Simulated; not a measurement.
## AlGeH4NO, SMILES [NH2][Al]1[O][GeH2]1: a geometry optimisation, step by step

Computed with an electronic-structure code, Python API.

Run as a notebook:

**Cell 1**
```python
import dft as az
import numpy as np
import pandas as pd

config = {
    'basis_set': 'def2-SVP',
    'functional': 'pbe0',
}
```

**Cell 2**
```python
GEOMETRY = '''
N    -1.07480    1.90020   -0.18970
Al    0.20800    0.58550   -0.03650
O     1.29390   -0.43810    0.96760
Ge    0.56030   -1.79060    0.14130
H    -0.63620    2.85370   -0.08930
H    -1.45690    1.93400   -1.19210
H     1.47710   -2.50260   -0.84040
H    -0.27920   -2.59930    1.18330
'''
```

**Cell 3**
```python
geometry = az.Crystal.molecule()
for line in GEOMETRY.strip().splitlines():
    symbol, *xyz = line.split()
    geometry = geometry.atom(symbol, [float(v) for v in xyz])
```

**Cell 4**
```python
job = geometry.calculation()
job = job.basis(gaussian=config['basis_set']).functional(config['functional'])
symbols = [site.symbol for site in geometry.cartesian_sites]
start = np.array([site.position_ang for site in geometry.cartesian_sites], dtype=float)
def progress(event):
    if event['event'] == 'relax_step':
        row = event['data']
        print(f'step {row["step"]:3d}  E = {row["lagrangian_ev"]:.6f} eV  max force {row["allowed_force_max_ev_ang"]:.4f} eV/A')
```

**Cell 5**
```python
rep = job.relax(force_tolerance=0.01).session().plan().execute(on_event=progress).report
end = np.array(rep['positions_ang'])

print(f'E = {rep["free_energy_ev"]:.6f} eV = {rep["free_energy_ev"] / 27.211386246:.7f} Ha')
print('converged:', rep['converged'], ' doubts:', rep['published_state_doubts'] or 'none')
```
Output:
```text
step   1  E = -66691.537585 eV  max force 3.2758 eV/A
step   2  E = -66692.175508 eV  max force 1.7021 eV/A
step   3  E = -66692.368133 eV  max force 0.9465 eV/A
step   4  E = -66692.467277 eV  max force 1.0080 eV/A
step   5  E = -66692.508949 eV  max force 0.2492 eV/A
step   6  E = -66692.506254 eV  max force 0.0812 eV/A
step   7  E = -66692.515757 eV  max force 0.0434 eV/A
step   8  E = -66692.516053 eV  max force 0.0112 eV/A
step   9  E = -66692.516080 eV  max force 0.0124 eV/A
step  10  E = -66692.516083 eV  max force 0.0022 eV/A
E = -66692.516114 eV = -2450.9047614 Ha
converged: True  doubts: none
```

**Cell 6**
```python
print('final positions (A) and the move of each atom')
for symbol, xyz, old in zip(symbols, end, start):
    print(f'{symbol:2s} {xyz[0]:10.5f} {xyz[1]:10.5f} {xyz[2]:10.5f}   {np.linalg.norm(xyz - old):7.4f}')
```
Output:
```text
final positions (A) and the move of each atom
N    -0.81850    1.98715   -0.42195    0.3566
Al   -0.13236    0.40680   -0.06863    0.3858
O     1.11370   -0.26291    0.91011    0.2578
Ge    0.46667   -1.83580    0.10770    0.1093
H    -0.50158    2.86008   -0.01312    0.1548
H    -1.58602    2.15446   -1.06229    0.2866
H     1.58855   -2.54041   -0.68964    0.1913
H    -0.03826   -2.82657    1.18201    0.3312
```

**Cell 7**
```python
charges = rep['charge_distribution']
table = pd.DataFrame({'atom': symbols, 'mulliken': charges['mulliken_charges_e'], 'lowdin': charges['lowdin_charges_e']})
print(table.round(3).to_string())
print('dipole (e A):', np.round(charges['dipole_moment_e_ang'], 4) + 0.0)
```
Output:
```text
  atom  mulliken  lowdin
0    N    -0.461   0.046
1   Al     0.612   0.004
2    O    -0.587  -0.065
3   Ge     0.281   0.084
4    H     0.148   0.016
5    H     0.147   0.014
6    H    -0.070  -0.050
7    H    -0.070  -0.050
dipole (e A): [-0.4566  0.4117 -0.3331]
```

Caveats:
- The settings weren't tested for convergence.
- The end point is the stationary point reached from this start; no frequency run checks that it is a minimum, and the basis set is modest.
- The Löwdin charges here are taken after orthogonalising the functions within each atom; they differ from plain Löwdin charges, and their signs can be unphysical.
- Wall time of the script: 45 s on 1 thread of Arm Neoverse V2, with other jobs on the host, peak memory 0.33 GiB.

(Lines on the test bed's own set-up are left out of the output.)
